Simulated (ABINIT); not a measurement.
Al3Cl:

```
CELL_PARAMETERS angstrom
4.00408 0.00000 0.00000
0.00000 4.00408 0.00000
0.00000 0.00000 4.00408
ATOMIC_POSITIONS crystal
Al 0.00000 0.50000 0.50000
Al 0.50000 0.00000 0.50000
Al 0.50000 0.50000 0.00000
Cl 0.00000 0.00000 0.00000
```

The cell was built by a generator and needn't be a form met in nature.

```yaml
Program: ABINIT 10.8.3 (patched build)
Task: relaxation of cell and atoms
Functional: PBE
Potentials_or_basis: JTH PAW PBE v2.0
Cutoff: 680 eV
k_mesh: 7 × 7 × 7
Occupations: fermi-dirac, width 0.05 eV
Spin: no spin polarisation
```

At the start: pressure 15.9 GPa; volume 16.05 Å³/atom.

How do energy, volume and symmetry change on relaxing?

Over 6 steps the energy falls by 174.2 meV/atom and the volume is 20.39 Å³/atom (+27.0 %); space group Pm-3m (No. 221, to 0.05 Å).

The path:
```
step  energy change (eV)  largest force (eV/Å)  pressure (GPa)  volume (Å³)
   1              0.0000                0.0000           15.85        64.20
   2             -0.2683                0.0000           11.45        67.36
   3             -0.6749                0.0000            2.02        77.92
   4             -0.6960                0.0000            0.37        80.80
   5             -0.6968                0.0000            0.03        81.49
   6             -0.6968                0.0000            0.00        81.56
```

Final structure:
```cif
data_structure
_symmetry_space_group_name_H-M 'P 1'
_symmetry_Int_Tables_number 1
_cell_length_a 4.3366
_cell_length_b 4.3366
_cell_length_c 4.3366
_cell_angle_alpha 90.000
_cell_angle_beta 90.000
_cell_angle_gamma 90.000
_cell_volume 81.56
loop_
_atom_site_label
_atom_site_type_symbol
_atom_site_fract_x
_atom_site_fract_y
_atom_site_fract_z
_atom_site_occupancy
Al1 Al 0.00000 0.50000 0.50000 1
Al2 Al 0.50000 0.00000 0.50000 1
Al3 Al 0.50000 0.50000 0.00000 1
Cl1 Cl 0.00000 0.00000 0.00000 1
```

Caveat: the volume moved by over 15 %.

Run time: the PBE cell relaxation behind this (4 atoms in its input) took 2.1 min of wall time on one thread of Arm Neoverse V2. Launch command: `abinit run.abi > log 2>&1`. The host was shared with other jobs, which can slow a run.
